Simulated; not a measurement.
# C2H8AlClSi: molecular dynamics, part 2 of 2

The plan is to follow the molecule's vibrations and see whether its bonds hold. The start is relaxed first. Runs: 150 steps of 0.25 fs under a Langevin thermostat at 1500 K; 150 steps of 0.5 fs under a Langevin thermostat at 3000 K. SMILES of the start: C[SiH](C)[AlH][Cl].

UKS BHLYP/STO-3G.

## 8. The log goes on: dynamics from the start

Output, continued, shortened:

```text
md step    74: t =    37.00 fs  T =  1388.6 K  F+E_penalty+E_count = -28869.63056844 eV  E_kin = 2.333354 eV  (23 SCF iters)
[...]
md step    93: t =    46.50 fs  T =  1459.1 K  F+E_penalty+E_count = -28869.74372413 eV  E_kin = 2.451907 eV  (26 SCF iters)
[...]
md step   112: t =    56.00 fs  T =  1517.0 K  F+E_penalty+E_count = -28869.77966053 eV  E_kin = 2.549170 eV  (22 SCF iters)
[...]
md step   131: t =    65.50 fs  T =  1700.7 K  F+E_penalty+E_count = -28870.08800778 eV  E_kin = 2.857753 eV  (23 SCF iters)
[...]
md step   149: t =    74.50 fs  T =  1751.1 K  F+E_penalty+E_count = -28869.92339220 eV  E_kin = 2.942589 eV  (24 SCF iters)
[...]
md step   150: t =    75.00 fs  T =  1778.8 K  F+E_penalty+E_count = -28870.02796596 eV  E_kin = 2.989136 eV  (24 SCF iters)
Total energy: -28870.02811923 eV, -1060.9539645737 hartree
[...]
Atom 3 at     0.120670     2.228683    -1.072829 Å, force     2.395357     2.074866     1.278468 eV/Å
Atom 4 at    -1.758294     2.964649    -0.484418 Å, force    -0.067277     0.213718    -0.495984 eV/Å
Atom 5 at    -1.416073    -1.490869    -0.457011 Å, force     0.905851    -2.313046    -0.890806 eV/Å
Atom 6 at    -1.117292    -0.118101    -1.637858 Å, force    -1.377725    -1.362807     0.232652 eV/Å
Atom 7 at    -2.334147    -0.214504    -0.251337 Å, force     0.854559     1.461645    -0.450843 eV/Å
Atom 8 at    -0.295907     0.616132     1.587070 Å, force     0.389687     0.096120    -0.027101 eV/Å
Atom 9 at     1.828671    -1.346568    -0.491300 Å, force     0.730435     0.110748    -0.354152 eV/Å
Atom 10 at     0.954314    -1.921771     0.850738 Å, force    -0.589103    -0.361609     0.097436 eV/Å
Atom 11 at     2.082527    -0.770510     1.137684 Å, force     3.393132     1.164226     2.263208 eV/Å
Atom 12 at     1.131405     3.467202    -1.594242 Å, force    -1.940700    -2.678638     0.556836 eV/Å
Dipole moment:     0.699219    -0.358723    -0.361696 e Å
```

It took 4.4 min on 1 thread of AMD EPYC 9R45 (Zen 5), shared host; peak memory 0.18 GiB.

## 9. The trajectory

One step in 6; energies are changes from step 0:

```
time (fs)  T (K)  potential energy change (meV/atom)
      0.0   2769                                 0.0
      3.0   1967                               109.5
      6.0   1724                               141.2
      9.0   1954                               110.0
     12.0   1634                               147.0
     15.0   1529                               158.7
     18.0   1898                               114.0
     21.0   1720                               143.0
     24.0   1427                               179.0
     27.0   1771                               133.2
     30.0   1708                               145.1
     33.0   1533                               160.0
     36.0   1187                               201.6
     39.0   1530                               157.6
     42.0   1107                               219.7
     45.0   1291                               192.8
     48.0   1498                               162.2
     51.0   1375                               191.4
     54.0   1423                               189.2
     57.0   1749                               132.6
     60.0   1568                               154.6
     63.0   1417                               177.7
     66.0   1812                               130.3
     69.0   1869                               130.7
     72.0   1797                               151.1
     75.0   1779                               147.7
```

time (fs), T (K) and a bar:
```
      0.0       2769 ##############################
      3.5       1935 ###############
      6.5       1717 ###########
     10.0       1883 ##############
     13.0       1652 ##########
     16.5       1570 #########
     19.5       2095 ##################
     23.0       1417 ######
     26.0       1590 #########
     29.5       1695 ###########
     32.5       1611 ##########
     36.0       1187 ##
     39.0       1530 ########
     42.5       1073 
     45.5       1348 #####
     49.0       1491 #######
     52.0       1405 ######
     55.5       1423 ######
     58.5       1778 ############
     62.0       1407 ######
     65.0       1613 ##########
     68.5       1880 ##############
     71.5       1830 #############
     75.0       1779 ############
```

## 10. Frames from the trajectory

Extended XYZ, with forces in eV/Å:

```xyz
13
time_fs=9.5 T=1944 dE=1.4276
C    -1.724   -0.639    0.108    3.622   -2.757   -0.707
Si    0.132    0.070    0.452   -2.288    0.152   -3.339
C     1.547   -1.026   -0.189   -0.329   -0.368    1.435
Al    0.285    2.217   -0.255    2.906    0.867    1.810
Cl   -1.493    2.935   -0.882   -1.416    1.064   -0.807
H    -2.542   -0.395    0.750   -0.290    0.751    0.897
H    -1.506   -1.740    0.258   -0.908    1.250   -0.069
H    -2.093   -0.599   -0.934    0.618    0.600    0.573
H     0.257    0.522    1.744    0.231   -0.645    2.318
H     1.613   -1.033   -1.265    0.045    0.311   -0.446
H     1.450   -2.074    0.103   -0.141    0.104    0.101
H     2.500   -0.685    0.238   -0.324    0.030   -0.365
H     1.388    3.230    0.373   -1.726   -1.359   -1.402
13
time_fs=19.0 T=2040 dE=1.2094
C    -1.746   -0.558    0.055    2.361    0.752   -2.220
Si    0.080    0.156    0.350    0.636   -3.708    2.200
C     1.609   -1.067   -0.012   -2.421    1.461    0.055
Al    0.385    2.228   -0.362   -0.194    1.255    0.818
Cl   -1.552    2.829   -0.776   -0.500    0.719   -0.600
H    -2.365   -0.202    0.851   -0.553   -0.106    0.845
H    -1.839   -1.677   -0.091    0.175    1.817    0.189
H    -2.069    0.029   -0.854   -0.060   -1.453    0.988
H     0.183    0.388    1.838   -0.198   -0.278   -1.504
H     1.792   -0.982   -1.079    0.349   -0.503   -0.097
H     1.454   -2.112    0.277   -0.070    0.349   -0.171
H     2.465   -0.674    0.517    0.357    0.014    0.151
H     1.250    3.327    0.185    0.118   -0.321   -0.657
13
time_fs=28.0 T=1827 dE=1.6357
C    -1.645   -0.419   -0.037   -3.822   -0.924   -1.100
Si    0.051    0.156    0.276    3.740   -1.550    2.566
C     1.571   -1.007    0.130   -0.932   -0.358   -0.398
Al    0.467    2.265   -0.432   -4.193   -2.065    0.150
Cl   -1.623    2.752   -0.702    1.028    0.776   -0.285
H    -2.030   -0.291    0.964   -0.725    0.087    0.275
H    -2.095   -1.433   -0.329    2.086    1.556    0.120
H    -2.219    0.334   -0.644    0.901   -0.957    0.621
H     0.069    0.175    1.790   -0.119    0.543   -1.692
H     2.014   -1.146   -0.838   -0.133    0.107   -0.928
H     1.321   -2.004    0.471   -0.219   -0.219    0.133
H     2.399   -0.700    0.744    0.128    0.621    0.642
H     1.335    3.326   -0.363    2.259    2.381   -0.105
13
time_fs=37.5 T=1499 dE=2.1500
C    -1.659   -0.287   -0.120   -0.503   -2.052   -0.954
Si    0.104    0.124    0.223   -0.899    4.706    0.572
C     1.510   -0.959    0.235   -0.554   -2.009    0.330
Al    0.477    2.304   -0.486   -0.167    0.600   -1.931
Cl   -1.686    2.690   -0.634    1.513    1.579   -0.185
H    -2.102   -0.543    0.879    0.204   -0.204   -1.636
H    -1.542   -1.178   -0.806   -1.543    0.904    1.032
H    -2.271    0.531   -0.583    1.133   -1.325    0.512
H    -0.051    0.411    1.595    0.414    0.048    0.967
H     2.030   -1.176   -0.668    0.544   -0.128   -0.640
H     1.140   -1.860    0.693    0.399   -0.958   -0.126
H     2.113   -0.517    0.981    1.577    0.414    0.528
H     1.591    3.300   -1.200   -2.118   -1.575    1.532
13
time_fs=47.0 T=1467 dE=2.1425
C    -1.659   -0.267   -0.236    0.171   -1.281   -4.792
Si    0.128    0.209    0.215   -0.800   -0.540   -0.118
C     1.502   -1.025    0.367   -0.108   -0.150   -1.413
Al    0.434    2.314   -0.581   -0.550   -0.174   -3.030
Cl   -1.716    2.673   -0.579    1.304    2.273   -0.206
H    -2.277   -0.870    0.418    0.116    0.569    0.967
H    -1.657   -0.941   -1.188    0.407    1.407    1.929
H    -2.150    0.679   -0.627    0.373   -2.108    1.506
H     0.075    0.583    1.527   -0.483    0.446    2.382
H     2.076   -1.140   -0.533    0.084   -0.383   -0.783
H     1.294   -2.012    0.754   -0.439   -0.097    0.160
H     2.173   -0.539    1.016    1.112    0.402    1.402
H     1.343    2.981   -1.718   -1.187   -0.366    1.994
13
time_fs=56.0 T=1517 dE=2.1684
C    -1.596   -0.342   -0.442   -0.100    2.432    0.280
Si    0.121    0.296    0.243    1.405   -3.392    2.048
C     1.580   -1.096    0.435   -4.341    0.842   -0.713
Al    0.352    2.298   -0.730   -3.213   -2.589    2.142
Cl   -1.723    2.718   -0.538    0.330    1.666   -0.186
H    -2.120   -0.927    0.314    0.527   -1.591   -0.801
H    -1.667   -0.634   -1.560    0.145    0.062    2.812
H    -2.199    0.594   -0.279    0.804   -1.082   -1.219
H    -0.003    0.637    1.691   -0.495   -0.274   -1.289
H     2.008   -1.278   -0.508    1.266   -0.151   -1.396
H     1.239   -2.068    0.792   -0.696    0.192   -0.118
H     2.273   -0.806    1.154    1.881    1.161    1.186
H     0.994    3.050   -1.633    2.487    2.725   -2.746
13
time_fs=65.5 T=1701 dE=1.8600
C    -1.493   -0.358   -0.534    0.560    1.219   -3.064
Si    0.137    0.291    0.284   -0.037   -0.222   -0.197
C     1.555   -1.102    0.447   -4.051    1.638   -1.358
Al    0.240    2.270   -0.907    0.493    0.766    0.357
Cl   -1.731    2.822   -0.509   -0.578    0.817   -0.203
H    -1.564   -1.348   -0.207   -1.597   -1.646    2.084
H    -1.557   -0.635   -1.653    0.889    1.750    1.716
H    -2.321    0.409   -0.336    1.317   -2.271    0.131
H    -0.486    0.641    1.619    1.402   -0.497   -1.290
H     2.051   -1.403   -0.445   -0.013   -0.030   -1.296
H     0.937   -1.912    0.777    0.226   -1.082    0.493
H     2.315   -0.908    1.119    1.548    0.778    2.220
H     0.942    3.426   -1.641   -0.160   -1.221    0.407
13
time_fs=75.0 T=1779 dE=1.9201
C    -1.317   -0.458   -0.606   -0.889    1.112    0.088
Si    0.157    0.260    0.265   -1.923    2.437   -0.370
C     1.401   -1.032    0.441   -1.882   -1.954   -1.928
Al    0.121    2.229   -1.073    2.395    2.075    1.278
Cl   -1.758    2.965   -0.484   -0.067    0.214   -0.496
H    -1.416   -1.491   -0.457    0.906   -2.313   -0.891
H    -1.117   -0.118   -1.638   -1.378   -1.363    0.233
H    -2.334   -0.214   -0.251    0.855    1.462   -0.451
H    -0.296    0.616    1.587    0.390    0.096   -0.027
H     1.829   -1.347   -0.491    0.730    0.111   -0.354
H     0.954   -1.922    0.851   -0.589   -0.362    0.097
H     2.083   -0.770    1.138    3.393    1.164    2.263
H     1.131    3.467   -1.594   -1.941   -2.679    0.557
```

On run 2: Against a set 3000 K the second half averages 1538 K, going from 1499 to 1779 K over that half; 166 meV/atom has gone into potential energy, and a thermostat that acts over some 1000 fs has not made it up in 75 fs. The bonds all hold.

## 11. What came out

This closing draws on all 2 parts.

| quantity | value |
| --- | --- |
| relaxation of the start | 4 moves, 0.878 eV lower |
| run 1: length | 150 steps of 0.25 fs |
| run 1: temperature, first and last step | 1385 and 907 K |
| run 1: temperature, second half | mean 912 K, from 759 to 1101 K |
| run 1: potential energy, second half | +104 meV/atom from this run's first step |
| run 1: bonds formed or broken | 0 |
| run 2: length | 150 steps of 0.5 fs |
| run 2: temperature, first and last step | 2769 and 1779 K |
| run 2: temperature, second half | mean 1538 K, from 1072 to 1954 K |
| run 2: potential energy, second half | +166 meV/atom from this run's first step |
| run 2: bonds formed or broken | 0 |

**Reading.** Mean temperatures of the second halves: 912 K, 1538 K. No bond formed or broke in any run. Averages from a run of 75 fs with 13 atoms are rough. The nuclei move classically, without zero-point motion, which matters most for hydrogen. In so small a basis the energies are only a sketch.
